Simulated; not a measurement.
# A Mg vacancy in spinel MgGa2O4, 55 atoms, charge −2, part 2 of 2

unnamed code, PAW. Earlier steps stand in the parts before.

### 5 Single point with HSE06

The input, in.yaml:

```yaml
crystal:
  lattice:
    - [8.359967, 0.000000, 0.000000]
    - [0.000000, 8.359967, 0.000000]
    - [0.000000, 0.000000, 8.359967]
  atoms:
    - { symbol: Ga, position: [0.500429, 0.000626, 0.000648] }
    - { symbol: Ga, position: [0.750642, 0.250838, 0.004777] }
    - { symbol: Ga, position: [0.750641, 0.004756, 0.250861] }
    - { symbol: Ga, position: [0.000639, 0.500835, 0.992834] }
    - { symbol: Ga, position: [0.250256, 0.750452, 0.995777] }
    - { symbol: Ga, position: [0.000639, 0.992812, 0.500857] }
    - { symbol: Ga, position: [0.492616, 0.500836, 0.500856] }
    - { symbol: Ga, position: [0.252207, 0.249137, 0.500147] }
    - { symbol: Ga, position: [0.252206, 0.500126, 0.249159] }
    - { symbol: Ga, position: [0.504558, 0.250839, 0.250859] }
    - { symbol: Ga, position: [0.748941, 0.752403, 0.500147] }
    - { symbol: Ga, position: [0.250256, 0.995756, 0.750474] }
    - { symbol: Ga, position: [0.748940, 0.500125, 0.752425] }
    - { symbol: Ga, position: [0.999928, 0.752404, 0.249158] }
    - { symbol: Ga, position: [0.999928, 0.249137, 0.752425] }
    - { symbol: Ga, position: [0.495560, 0.750453, 0.750474] }
    - { symbol: O, position: [0.509830, 0.010026, 0.239912] }
    - { symbol: O, position: [0.738037, 0.238233, 0.238255] }
    - { symbol: O, position: [0.509830, 0.239890, 0.010048] }
    - { symbol: O, position: [0.739694, 0.010027, 0.010048] }
    - { symbol: O, position: [0.013681, 0.513877, 0.233378] }
    - { symbol: O, position: [0.239890, 0.740086, 0.233961] }
    - { symbol: O, position: [0.010154, 0.739178, 0.010539] }
    - { symbol: O, position: [0.238981, 0.510350, 0.010539] }
    - { symbol: O, position: [0.010154, 0.010518, 0.739199] }
    - { symbol: O, position: [0.239890, 0.233940, 0.740108] }
    - { symbol: O, position: [0.013681, 0.233356, 0.513898] }
    - { symbol: O, position: [0.238982, 0.010518, 0.510372] }
    - { symbol: O, position: [0.265417, 0.258098, 0.258119] }
    - { symbol: O, position: [0.490325, 0.489688, 0.260093] }
    - { symbol: O, position: [0.490325, 0.260072, 0.489709] }
    - { symbol: O, position: [0.258938, 0.480668, 0.480690] }
    - { symbol: O, position: [0.510322, 0.510350, 0.739199] }
    - { symbol: O, position: [0.733743, 0.740086, 0.740108] }
    - { symbol: O, position: [0.510321, 0.739178, 0.510372] }
    - { symbol: O, position: [0.733160, 0.513878, 0.513898] }
    - { symbol: O, position: [0.757902, 0.765613, 0.258119] }
    - { symbol: O, position: [0.989491, 0.990522, 0.260094] }
    - { symbol: O, position: [0.980472, 0.759135, 0.480689] }
    - { symbol: O, position: [0.759875, 0.990522, 0.489709] }
    - { symbol: O, position: [0.757901, 0.258097, 0.765634] }
    - { symbol: O, position: [0.980471, 0.480668, 0.759156] }
    - { symbol: O, position: [0.989491, 0.260072, 0.990543] }
    - { symbol: O, position: [0.759875, 0.489687, 0.990543] }
    - { symbol: O, position: [0.267104, 0.767301, 0.767322] }
    - { symbol: O, position: [0.492043, 0.992240, 0.762170] }
    - { symbol: O, position: [0.492043, 0.762147, 0.992261] }
    - { symbol: O, position: [0.261951, 0.992239, 0.992261] }
    - { symbol: Mg, position: [0.371832, 0.872029, 0.375620] }
    - { symbol: Mg, position: [0.371833, 0.375599, 0.872051] }
    - { symbol: Mg, position: [0.124852, 0.126993, 0.127015] }
    - { symbol: Mg, position: [0.875402, 0.872030, 0.872051] }
    - { symbol: Mg, position: [0.626797, 0.625049, 0.127015] }
    - { symbol: Mg, position: [0.626796, 0.126993, 0.625070] }
    - { symbol: Mg, position: [0.934121, 0.434318, 0.434340] }
  symmetry: { detect: false }
kpoints:
  mp_grid: { grid: [1, 1, 1], shift: [0.25, 0.25, 0.25] }
hamiltonian:
  xc: hse06
total_charge: -2
scf:
  occupations: { method: fermi_dirac, width: 0.01 }
output:
  forces: true
  eigenvalues: true
  populations: true
  charged_corrections: { epsilon: 9.5 }
  eigenstates: { kpoints: [[0.25, 0.25, 0.25]], e_range: [-6.0, 6.0], localisation: true }
```

On the command line:

```sh
$ dft run in.yaml --threads 8 --pin off --max-ram 118750MiB --runs-dir r --events-out ev --progress --plain --backend cuda --devices 0, --max-vram 170GiB
```

Log:

```text
Pseudopotentials: kind: paw
Functional definition: HSE06
  parameter a = 0.25
  parameter omega = 0.11/bohr
  exchange = pbe_x - a*pbe_x_sr(omega) + a*exact_x_sr(omega)
  correlation = pbe_c
Crystal: 55 atoms, lattice volume = 584.270 Å³
Basis set: ecut = 420 eV, 11459 PW (Γ), exchange–correlation on 120×120×120 points (8 copies of the dense FFT grid, shifted against one another)
Bands: 291, of which v1, the nominal top of the filled ones, is band 236 counted from 1 (235 counted from 0)
Symmetry: 1 space group operations
k-points: 1
Non-local potential: Ga, projectors of the file, l = 0: 2, l = 1: 2, l = 2: 3, l = 3: 1
Non-local potential: O, projectors of the file, l = 0: 2, l = 1: 2, l = 2: 1
Non-local potential: Mg, projectors of the file, l = 0: 3, l = 1: 2, l = 2: 1
PAW form: soft (Blöchl's): semilocal exchange-correlation on the pseudo side does not see the compensation charge
PAW frozen core: Ga, regenerated for the run's functional, and the local potential with it (the file was generated under x = pbe(κ = 0.804, μ = 0.2195149727645171), c = pbe(β = 0.06672455060314922))
PAW frozen core: O, regenerated for the run's functional, and the local potential with it (the file was generated under x = pbe(κ = 0.804, μ = 0.2195149727645171), c = pbe(β = 0.06672455060314922))
PAW frozen core: Mg, regenerated for the run's functional, and the local potential with it (the file was generated under x = pbe(κ = 0.804, μ = 0.2195149727645171), c = pbe(β = 0.06672455060314922))
PAW one-centre angular grid: Ga, 590 points (default); XC on 64 Gauss nodes
PAW one-centre angular grid: O, 110 points (default); XC on 96 Gauss nodes
PAW one-centre angular grid: Mg, 110 points (default); XC on 96 Gauss nodes
Initial density: superposition of atomic densities (neutral atoms scaled as one to the charged cell's electrons: chi_scale 0, normalization atom), corrected by the library's trained network
Initial wavefunctions: pseudopotential atomic-orbital guess
Functional: x = pbe(κ = 0.804, μ = 0.2195149727645171), c = pbe(β = 0.06672455060314922), warm-up for x = pbe(κ = 0.804, μ = 0.2195149727645171) + 0.25 (exact − pbe) at short range (hse, ω = 0.20786987370883472 Å⁻¹), c = pbe(β = 0.06672455060314922); HSE06 as pw.x's `hse` composes it (authors' and Libxc's form: `xc: wpbeh`)
SCF iter   1: F=—  HF=-92167.461902 eV  |F-HF|=—  |Δ(HF+E_count)|=         —  Δρ=1.55e-2  dr2=8.05e-1  ethr=1.77e-3  ⟨swp⟩=20.0  Hψ=1292  notcnv=1
preconditioner: auto → none  [insulator: Δε(μ)=4.213 eV  Ē_g=17.316 eV  σ=0.010 eV  W_gap=1.00  n_scr=178 (ndim 8)  ℏωp=31.3 eV  f_vac=0.064  D(μ)=0.00/eV (n_scr^D=0)]
iter 2 solved again at ethr=1.33e-5 eV; its pass at ethr=1.71e-4 eV (dr2=6.30e-2 eV) is discarded
SCF iter   2: F=—  HF=-92167.122472 eV  |F-HF|=—  |Δ(HF+E_count)|=   3.39e-1  Δρ=3.96e-3  dr2=6.40e-2  ethr=1.33e-5  ⟨swp⟩=5.0  Hψ=1461  notcnv=0  defer=4
SCF iter   3: F=—  HF=-92167.093171 eV  |F-HF|=—  |Δ(HF+E_count)|=   2.93e-2  Δρ=2.90e-3  dr2=4.86e-2  ethr=1.33e-5  ⟨swp⟩=8.0  Hψ=921  notcnv=0  defer=1
SCF iter   4: F=—  HF=-92167.084935 eV  |F-HF|=—  |Δ(HF+E_count)|=   8.24e-3  Δρ=1.23e-3  dr2=8.83e-3  ethr=1.03e-5  ⟨swp⟩=7.0  Hψ=777  notcnv=0  defer=2
SCF iter   5: F=-92167.085228 eV  HF=-92167.084304 eV  |F-HF|=9.24e-4  |Δ(HF+E_count)|=   6.32e-4  Δρ=2.05e-4  dr2=1.44e-4  ethr=1.87e-6  ⟨swp⟩=7.0  Hψ=718  notcnv=0  defer=3
SCF 1 stopped early in 5 iterations: F = -92167.085228 eV  dr2 = 1.44e-4
Initial density: handed on by an earlier stage of this run
Initial wavefunctions: those handed on with the density
Functional: x = pbe(κ = 0.804, μ = 0.2195149727645171) + 0.25 (exact − pbe) at short range (hse, ω = 0.20786987370883472 Å⁻¹), c = pbe(β = 0.06672455060314922); HSE06 as pw.x's `hse` composes it (authors' and Libxc's form: `xc: wpbeh`)
Exchange kernel: α = 0.2500, screened, ω = 0.2079 Å⁻¹, Wigner–Seitz truncation, v(0) = 806.1442 eV·Å³, q-mesh 1×1×1, nearest image of the exchange supercell L = 8.36 Å, pair-density grid 45×45×45, without the augmentation charges, whose exchange is taken in its separable form (sized by the pseudopotential files, 60×60×60 at the most)
Frozen-core exchange: fock
SCF iter   1: F=—  HF=-92173.704912 eV  |F-HF|=—  |Δ(HF+E_count)|=         —  Δρ=1.51e-2  dr2=5.50e-1  ethr=3.04e-7  ⟨swp⟩=15.0  Hψ=1559  notcnv=0
preconditioner: auto → none  [insulator: Δε(μ)=5.915 eV  Ē_g=20.626 eV  σ=0.010 eV  W_gap=1.00  n_scr=178 (ndim 8)  ℏωp=31.3 eV  f_vac=0.059  D(μ)=0.00/eV (n_scr^D=0)]
SCF iter   2: F=—  HF=-92173.478769 eV  |F-HF|=—  |Δ(HF+E_count)|=   2.26e-1  Δρ=5.33e-3  dr2=7.81e-2  ethr=3.04e-7  ⟨swp⟩=5.0  Hψ=1170  notcnv=0
SCF iter   3: F=—  HF=-92173.692292 eV  |F-HF|=—  |Δ(HF+E_count)|=   2.14e-1  Δρ=3.72e-3  dr2=3.52e-2  ethr=3.04e-7  ⟨swp⟩=6.0  Hψ=1184  notcnv=0
SCF iter   4: F=—  HF=-92173.685021 eV  |F-HF|=—  |Δ(HF+E_count)|=   7.27e-3  Δρ=1.01e-3  dr2=2.57e-3  ethr=3.04e-7  ⟨swp⟩=4.0  Hψ=1050  notcnv=0
SCF iter   5: F=—  HF=-92173.688158 eV  |F-HF|=—  |Δ(HF+E_count)|=   3.14e-3  Δρ=7.30e-4  dr2=2.80e-3  ethr=3.04e-7  ⟨swp⟩=7.0  Hψ=885  notcnv=0  defer=4
SCF iter   6: F=—  HF=-92173.687689 eV  |F-HF|=—  |Δ(HF+E_count)|=   4.69e-4  Δρ=4.11e-4  dr2=1.06e-3  ethr=3.04e-7  ⟨swp⟩=5.0  Hψ=833  notcnv=0
SCF iter   7: F=-92173.687369 eV  HF=-92173.687433 eV  |F-HF|=6.40e-5  |Δ(HF+E_count)|=   2.55e-4  Δρ=1.07e-4  dr2=7.91e-5  ethr=2.15e-7  ⟨swp⟩=3.0  Hψ=552  notcnv=0
SCF 2 stopped early in 7 iterations: F = -92173.687369 eV  dr2 = 7.91e-5
  Residual-converged pass: ⟨swp⟩=4.0  Hψ=972  notcnv=0  max |occ|·‖R‖ = 3.9e-6 eV (tolerance 6.7e-6 eV)  dr2=7.67e-5  dr2_onsite=3.91e-6  max |Δocc| = 0.0e0
hybrid outer 1: dexx = +2.309e-1 eV, tail = 6.96e-4 eV
SCF iter   1: F=—  HF=-92173.681109 eV  |F-HF|=—  |Δ(HF+E_count)|=         —  Δρ=4.18e-5  dr2=9.48e-6  ethr=7.37e-7  ⟨swp⟩=17.0  Hψ=703  notcnv=0
preconditioner: auto → none  [insulator: Δε(μ)=5.919 eV  Ē_g=20.566 eV  σ=0.010 eV  W_gap=1.00  n_scr=178 (ndim 8)  ℏωp=31.3 eV  f_vac=0.067  D(μ)=0.00/eV (n_scr^D=0)]
SCF iter   2: F=—  HF=-92173.681137 eV  |F-HF|=—  |Δ(HF+E_count)|=   2.87e-5  Δρ=3.59e-5  dr2=6.11e-6  ethr=1.54e-9  ⟨swp⟩=7.0  Hψ=1108  notcnv=0  defer=1
SCF iter   3: F=—  HF=-92173.681136 eV  |F-HF|=—  |Δ(HF+E_count)|=   1.30e-6  Δρ=8.50e-6  dr2=1.75e-7  ethr=1.20e-9  ⟨swp⟩=4.0  Hψ=588  notcnv=0
SCF iter   4: F=-92173.681137 eV  HF=-92173.681137 eV  |F-HF|=5.29e-8  |Δ(HF+E_count)|=   8.93e-7  Δρ=3.71e-6  dr2=5.55e-8  ethr=2.03e-11  ⟨swp⟩=7.0  Hψ=1007  notcnv=0  defer=4
SCF 3 converged in 4 iterations: F = -92173.681137 eV  dr2 = 5.55e-8
  Residual-converged pass: ⟨swp⟩=2.0  Hψ=462  notcnv=0  max |occ|·‖R‖ = 2.0e-6 eV (tolerance 2.3e-6 eV)  dr2=5.56e-8  dr2_onsite=1.79e-8  max |Δocc| = 0.0e0
[... from here the SCF cycle lines were not kept, up to the last twenty ...]
hybrid outer 2: dexx = +1.197e-5 eV, tail = 3.17e-7 eV, Δε = 3.11e-3 eV (about 8.11e-5 eV left of the loop's levels), ΔF = 3.74e-3 eV/Å (tail 4.57e-4)
NSCF: frozen V_eff on 1 k-points
hybrid SCF converged: 2 outer / 11 inner (+5 warm-up), last move |dexx| = 1.20e-5 eV, tail = 3.17e-7 eV
Stability not checked: this state was not tested for a lower state beside it, because the functional holds exact exchange (a hybrid, or Hartree-Fock), whose exchange loop this test does not read (fock_operator; see scf.lower_state_search)
Free energy (F): -92173.681135 eV
Harris-Foulkes:  -92173.681135 eV  (|F-HF|=5.29e-8)
Internal energy: -92173.681135 eV  (E = F + TS)
E sigma→0 (E₀):  -92173.681135 eV
Fermi energy:    9.263570 eV
--- Per-component energies (eV) ---
  E_band       = -3863.935943
  E_kinetic    = 8097.919354
  E_local      = -52121.495673  (includes V_loc(G=0)·N_el)
  E_nonlocal   = 9129.900131
  E_hartree    = 22372.078165
  E_xc         = -2953.729837
  E_vxc        = -3366.009496  (∫ρ·V_xc dr)
  E_exx        = -1769.996709  (= α·E_x^exact, valence–valence)
  E_paw        = -38087.716618  (= ΣΔE_a)
  E_vpaw       = -6808.470968  (= ΣTr[D̂ρ^β])
  E_aug_tail   = 0.077079  (compensation charges beyond the density's cutoff)
  E_ewald      = -36841.415682
  E_core_change = 0.698653  (= ΣΔE_core)
  E_smearing   = -0.000000  (= −TS)
  E_closure    = 0.000002  (closes the sum)
  E_deformation_potential = -33.205470  (in the stress; not in F)
  Σ components = -92173.681135   (vs F -92173.681135, Δ=-2.91e-11)
--- Forces (eV/Å), atoms counted from 1 ---
  atom   1  Ga     0.00424539     0.00416825     0.00418651
  atom   2  Ga     0.00781777     0.00780829     0.03085522
  atom   3  Ga     0.00789678     0.03082563     0.00774322
  atom   4  Ga     0.01494271     0.01499398    -0.04198050
  atom   5  Ga    -0.00942270    -0.00939258    -0.04616928
  atom   6  Ga     0.01499646    -0.04187396     0.01495564
  atom   7  Ga    -0.04201926     0.01490085     0.01503630
  atom   8  Ga    -0.01597522     0.03906929     0.01418051
  atom   9  Ga    -0.01592224     0.01410908     0.03904043
  atom  10  Ga     0.03095437     0.00777451     0.00789398
  atom  11  Ga     0.03901337    -0.01589757     0.01416218
  atom  12  Ga    -0.00940995    -0.04613915    -0.00939530
  atom  13  Ga     0.03906049     0.01416023    -0.01596215
  atom  14  Ga     0.01425959    -0.01600322     0.03902452
  atom  15  Ga     0.01427381     0.03903840    -0.01604502
  atom  16  Ga    -0.04628397    -0.00943807    -0.00938529
  atom  17  O      0.08437198     0.08441539    -0.08234662
  atom  18  O     -0.19184501    -0.19167436    -0.19174682
  atom  19  O      0.08437652    -0.08229335     0.08439996
  atom  20  O     -0.08235654     0.08435301     0.08443383
  atom  21  O      0.09515461     0.09525244     0.03055287
  atom  22  O     -0.05912735    -0.05905804    -0.06808125
  atom  23  O      0.06000657    -0.06288945     0.07102271
  atom  24  O     -0.06285549     0.06007909     0.07101644
  atom  25  O      0.06000599     0.07097397    -0.06283144
  atom  26  O     -0.05912504    -0.06809744    -0.05907370
  atom  27  O      0.09519658     0.03057603     0.09528484
  atom  28  O     -0.06289637     0.07097376     0.06004543
  atom  29  O      0.05565697     0.06593842     0.06593244
  atom  30  O     -0.08739730    -0.06861983     0.06150948
  atom  31  O     -0.08736268     0.06152147    -0.06866809
  atom  32  O      0.20141850    -0.20573672    -0.20581077
  atom  33  O      0.07095761     0.06006478    -0.06285064
  atom  34  O     -0.06800545    -0.05900233    -0.05907275
  atom  35  O      0.07105412    -0.06283646     0.06001250
  atom  36  O      0.03050833     0.09518695     0.09524765
  atom  37  O      0.06589598     0.05574194     0.06597821
  atom  38  O     -0.06861557    -0.08740222     0.06145366
  atom  39  O     -0.20581166     0.20139157    -0.20571791
  atom  40  O      0.06150836    -0.08746686    -0.06859274
  atom  41  O      0.06598269     0.06600954     0.05575244
  atom  42  O     -0.20578895    -0.20579381     0.20141029
  atom  43  O     -0.06860298     0.06146205    -0.08736900
  atom  44  O      0.06151073    -0.06860492    -0.08733454
  atom  45  O      0.21144500     0.21127480     0.21130405
  atom  46  O     -0.08141178    -0.08145256     0.07193953
  atom  47  O     -0.08141822     0.07202800    -0.08141883
  atom  48  O      0.07195941    -0.08137113    -0.08136575
  atom  49  Mg    -0.01295344    -0.01298150     0.01615489
  atom  50  Mg    -0.01298467     0.01610312    -0.01304958
  atom  51  Mg    -0.00235806     0.00450310     0.00445340
  atom  52  Mg     0.01613088    -0.01304047    -0.01301618
  atom  53  Mg     0.00448226    -0.00240383     0.00443944
  atom  54  Mg     0.00448897     0.00449027    -0.00236344
  atom  55  Mg    -0.01963783    -0.01978469    -0.01980861
  max |Σ_I F_I| component: 6.63e-5 eV/Å
--- Charged-cell corrections in eV (Makov–Payne, q = -2.000 e, ε = 9.500) ---
  F (periodic)     = -92173.681135  (uncorrected; the corrections below are reported, never added to it)
  E_corr1          = +1.028865  (monopole, q²α_M/2εL)
  F Makov-Payne    = -92172.652270  (F + E_corr1; no measured alignment; for a localised charge, not one spread in a band: unchecked)
--- Band table (eV) ---
  k-point 0: bands = ["-71.1814", "-70.7117", "-70.7117", "-70.7117", "-70.5819", "-70.5818", "-70.5818", "-36.1273", "-36.0704", "-36.0704", "-35.6252", "-35.6251", "-35.6251", "-35.6217", "-35.6216", "-35.6216", "-35.6167", "-35.6167", "-35.6167", "-35.4963", "-35.4963", "-35.4963", "-35.4952", "-35.4951", "-35.4951", "-35.4852", "-35.4851", "-35.4851", "-13.7331", "-13.4123", "-13.4123", "-13.3223", "-12.9229", "-12.9229", "-12.7960", "-12.5599", "-12.4162", "-12.4162", "-12.3691", "-12.3691", "-12.3595", "-12.3338", "-12.2904", "-12.2904", "-12.2709", "-12.2289", "-12.2289", "-12.1821", "-12.1283", "-12.1283", "-12.1056", "-12.0873", "-12.0873", "-12.0451", "-12.0451", "-11.9426", "-11.8075", "-11.7823", "-11.7706", "-11.7706", "-8.3580", "-8.3580", "-8.3339", "-8.3330", "-8.3330", "-8.3153", "-8.2937", "-8.2937", "-8.2935", "-8.2806", "-8.2806", "-8.2800", "-8.2585", "-8.2538", "-8.2443", "-8.2443", "-8.2165", "-8.2165", "-8.2109", "-8.2040", "-8.2039", "-8.1976", "-8.1976", "-8.1760", "-8.1755", "-8.1755", "-8.1754", "-8.1550", "-8.1550", "-8.1426", "-8.1179", "-8.1179", "-8.1136", "-8.1101", "-8.1101", "-8.1050", "-8.0955", "-8.0955", "-8.0886", "-8.0829", "-8.0817", "-8.0817", "-8.0679", "-8.0679", "-8.0591", "-8.0483", "-8.0483", "-8.0449", "-8.0359", "-8.0336", "-8.0336", "-8.0268", "-8.0198", "-8.0198", "-7.9991", "-7.9991", "-7.9918", "-7.9835", "-7.9835", "-7.9645", "-7.9645", "-7.9231", "-7.8917", "-7.8917", "-7.8791", "-7.8791", "-7.8788", "-7.8077", "-7.6982", "-7.6982", "-7.5826", "-7.5388", "-7.5387", "-7.4997", "-7.4121", "-7.4121", "-7.3036", "-7.3036", "-7.2300", "-7.0787", "0.1277", "0.1277", "0.2659", "0.4245", "0.4248", "0.4249", "0.5479", "0.5480", "0.5503", "0.7767", "0.8507", "0.8507", "0.9965", "1.1554", "1.1987", "1.1987", "1.3476", "1.3516", "1.3516", "1.7213", "1.7213", "1.8707", "1.8974", "1.9745", "1.9745", "2.1041", "2.1041", "2.1998", "2.5087", "2.5087", "2.6002", "2.9697", "3.0489", "3.0489", "3.0926", "3.0926", "3.2160", "3.4433", "3.5247", "3.5247", "3.5759", "3.5825", "3.5825", "3.6889", "3.7449", "3.7449", "3.9085", "3.9085", "4.0236", "4.0236", "4.1781", "4.2849", "4.4998", "4.4998", "4.5429", "4.5430", "4.5498", "4.5533", "4.6598", "4.6727", "4.7086", "4.7086", "4.9187", "4.9187", "4.9814", "4.9814", "5.0110", "5.1139", "5.1149", "5.1149", "5.2531", "5.2531", "5.3158", "5.3158", "5.4183", "5.4183", "5.4497", "5.4827", "5.5016", "5.5016", "5.5545", "5.5847", "5.5847", "5.6955", "5.7245", "5.7245", "5.8333", "5.8468", "5.9593", "5.9725", "5.9725", "6.0747", "6.0747", "6.1971", "6.3009", "6.3009", "12.2193", "13.9268", "13.9268", "14.0615", "14.6164", "14.8802", "14.8802", "15.1386", "15.1633", "15.1633", "15.3599", "15.3599", "15.3904", "15.6100", "15.9683", "15.9683", "16.0658", "16.1279", "16.1410", "16.1410", "16.2968", "16.2968", "16.6103", "16.6104", "16.6350", "16.7492", "17.0713", "17.0713", "17.2912", "17.4880", "17.4880", "17.7887", "18.1990", "18.1990", "18.2968", "18.5592", "18.7694", "18.7694", "18.8321", "19.0819", "19.1083", "19.1083", "19.3101", "19.3102", "19.5008", "19.5008", "19.5457", "19.5885", "19.6818", "19.6818", "19.6932", "20.0181", "20.0181", "20.3623", "20.3623"]
--- Löwdin populations: 55 sites ---
  site symbol       q [e]
     0     Ga     11.9955
     1     Ga     11.9868
     2     Ga     11.9868
     3     Ga     11.9734
     4     Ga     11.9824
     5     Ga     11.9734
     6     Ga     11.9734
     7     Ga     12.0029
     8     Ga     12.0029
     9     Ga     11.9868
    10     Ga     12.0029
    11     Ga     11.9824
    12     Ga     12.0029
    13     Ga     12.0029
    14     Ga     12.0029
    15     Ga     11.9824
    16      O      6.8833
    17      O      6.7859
    18      O      6.8833
    19      O      6.8833
    20      O      6.8883
    21      O      6.8847
    22      O      6.8781
    23      O      6.8781
    24      O      6.8781
    25      O      6.8847
    26      O      6.8883
    27      O      6.8781
    28      O      6.8976
    29      O      6.8828
    30      O      6.8828
    31      O      6.7687
    32      O      6.8781
    33      O      6.8847
    34      O      6.8781
    35      O      6.8883
    36      O      6.8976
    37      O      6.8828
    38      O      6.7687
    39      O      6.8828
    40      O      6.8976
    41      O      6.7687
    42      O      6.8828
    43      O      6.8828
    44      O      6.7392
    45      O      6.8911
    46      O      6.8911
    47      O      6.8911
    48     Mg      8.3476
    49     Mg      8.3476
    50     Mg      8.3512
    51     Mg      8.3476
    52     Mg      8.3512
    53     Mg      8.3512
    54     Mg      8.3208
  spilling = 0.004258 (of n_electrons = 472.000000)
```

It took 10 s on 1 × NVIDIA GB200 with 8 threads of Arm Neoverse-V2, shared host; peak host memory 2.6 GiB.

Spacing of the frontier levels at the single k point (¼, ¼, ¼): 5.92 eV (6.301 to 12.219 eV).

The states next to the gap (eigenstates.tsv), from the top filled level:

| level (eV) | spin | filling | atoms sharing it | main element | its share | largest atom |
| --- | --- | --- | --- | --- | --- | --- |
| -0.33 | both | 2.00 | 12.0 | O | 0.92 | O18 (0.22) |
| -0.33 | both | 2.00 | 12.0 | O | 0.92 | O18 (0.22) |
| -0.23 | both | 2.00 | 14.3 | O | 0.92 | O45 (0.18) |
| -0.23 | both | 2.00 | 14.3 | O | 0.92 | O45 (0.18) |
| -0.10 | both | 2.00 | 3.0 | O | 0.94 | O45 (0.56) |
| 0.00 | both | 2.00 | 5.8 | O | 0.94 | O39 (0.31) |
| 0.00 | both | 2.00 | 5.8 | O | 0.94 | O32 (0.37) |
| 5.92 | both | 0.00 | 54.7 | O | 0.61 | – |

### 6 Outcome

This closing draws on all 2 parts.

| level | time | top filled to lowest empty (eV) |
| --- | --- | --- |
| PBEsol, relaxation | 3.3 s (GPU) | 3.98 |
| HSE06 | 9.8 s (GPU) | 5.82 |
| HSE06, at the band's top | 10 s (GPU) | 5.92 |

```
                   quantity                             value
                 relaxation  4 recorded steps, 1.25 eV gained
              largest shift                      0.10 Å (O36)
barrier forwards, backwards                     0.53, 0.53 eV
                       jump                      Mg by 3.54 Å
            band iterations                                 6
    top less start by HSE06                           0.56 eV
```

**Reading.** The relaxation lowers the energy by 1.25 eV; the largest shift is 0.10 Å (O36). The PBEsol barrier is 0.53 eV forwards and 0.53 eV back, about 20 times kT at 300 K, without charge corrections. The cell's size and k points aren't converged for it. The top is a first-order saddle. On the same two geometries HSE06 gives 0.56 eV. At the same k points, PBEsol gives a spacing 1.85 eV smaller than the 5.82 eV of HSE06. In a defect cell this spacing can involve defect levels, so it need not be the gap.
